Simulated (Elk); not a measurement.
# Pd (fcc type): the cost of one run

Method: DFT LDA, with the methods named in each step, in Elk 11.2.3 with local patches.

**1. The system as given**

It takes space group Fm-3m (No. 225, cubic). The conventional cell has a = 3.947 Å, b = 3.947 Å, c = 3.947 Å, α = 90.00°, β = 90.00°, γ = 90.00°. Around Pd (site symmetry m-3m) lie 12 Pd at 2.79 Å.

Coordinates:

```cif
data_structure
_symmetry_space_group_name_H-M 'P 1'
_symmetry_Int_Tables_number 1
_cell_length_a 3.9470
_cell_length_b 3.9470
_cell_length_c 3.9470
_cell_angle_alpha 90.000
_cell_angle_beta 90.000
_cell_angle_gamma 90.000
_cell_volume 61.49
loop_
_atom_site_label
_atom_site_type_symbol
_atom_site_fract_x
_atom_site_fract_y
_atom_site_fract_z
_atom_site_occupancy
Pd1 Pd 0.00000 0.00000 0.00000 1
Pd2 Pd 0.50000 0.50000 0.00000 1
Pd3 Pd 0.50000 0.00000 0.50000 1
Pd4 Pd 0.00000 0.50000 0.50000 1
```

Elk's input and logs are in atomic units (hartree, bohr).

Atoms are numbered in the order of the input: Pd1, Pd2, Pd3, Pd4.

**2. Ground state, Elk**

File elk.in:

```
tasks
  0

xctype
  3

rgkmax
  7.0

gmaxvr
  12.0

lmaxapw
  8

lmaxo
  6

lmaxi
  3

nrmtscf
  1.5

nempty
  5

epspot
  1e-06

epsengy
  1e-05

maxscl
  120

lradstp
  4

swidth
  0.003

sppath
  './'

avec
  7.45868597226 0.00000000000 0.00000000000
  0.00000000000 7.45868597226 0.00000000000
  0.00000000000 0.00000000000 7.45868597226

atoms
  1
  'Pd.in'
  4
  0.000000000000 0.000000000000 0.000000000000   0.000 0.000 0.000
  0.500000000000 0.500000000000 0.000000000000   0.000 0.000 0.000
  0.500000000000 0.000000000000 0.500000000000   0.000 0.000 0.000
  0.000000000000 0.500000000000 0.500000000000   0.000 0.000 0.000

ngridk
  7 7 7
```

File Pd.in:

```
 'Pd'                                       : spsymb
 'palladium'                                : spname
  -46.0000                                  : spzn
   193991.7927                              : spmass
  0.294884E-06    2.5000    40.2224    500    : rminsp, rmt, rmaxsp, nrmt
  14                                        : nstsp
   1   0   1   2.00000  T                   : nsp, lsp, ksp, occsp, spcore
   2   0   1   2.00000  T
   2   1   1   2.00000  T
   2   1   2   4.00000  T
   3   0   1   2.00000  T
   3   1   1   2.00000  T
   3   1   2   4.00000  T
   3   2   2   4.00000  T
   3   2   3   6.00000  T
   4   0   1   2.00000  F
   4   1   1   2.00000  F
   4   1   2   4.00000  F
   4   2   2   4.00000  F
   4   2   3   6.00000  F
   1                                        : apword
    0.1500   0  F                           : apwe0, apwdm, apwve
   0                                        : nlx
   6                                        : nlorb
   0   2                                    : lorbl, lorbord
    0.1500   0  F                           : lorbe0, lorbdm, lorbve
    0.1500   1  F
   1   2                                    : lorbl, lorbord
    0.1500   0  F                           : lorbe0, lorbdm, lorbve
    0.1500   1  F
   2   2                                    : lorbl, lorbord
    0.1500   0  F                           : lorbe0, lorbdm, lorbve
    0.1500   1  F
   0   2                                    : lorbl, lorbord
    0.1500   0  F                           : lorbe0, lorbdm, lorbve
   -3.1379   0  T
   1   2                                    : lorbl, lorbord
    0.1500   0  F                           : lorbe0, lorbdm, lorbve
   -1.8352   0  T
   2   2                                    : lorbl, lorbord
    0.1500   0  F                           : lorbe0, lorbdm, lorbve
   -0.1522   0  T
```

The run is started by

```console
> OMP_NUM_THREADS=1 elk
```

**Question.** How long does this run take on 1 thread of Arm Neoverse V1, shared host, and how much memory does it need?

About 16 s, with a peak of 0.06 GiB.
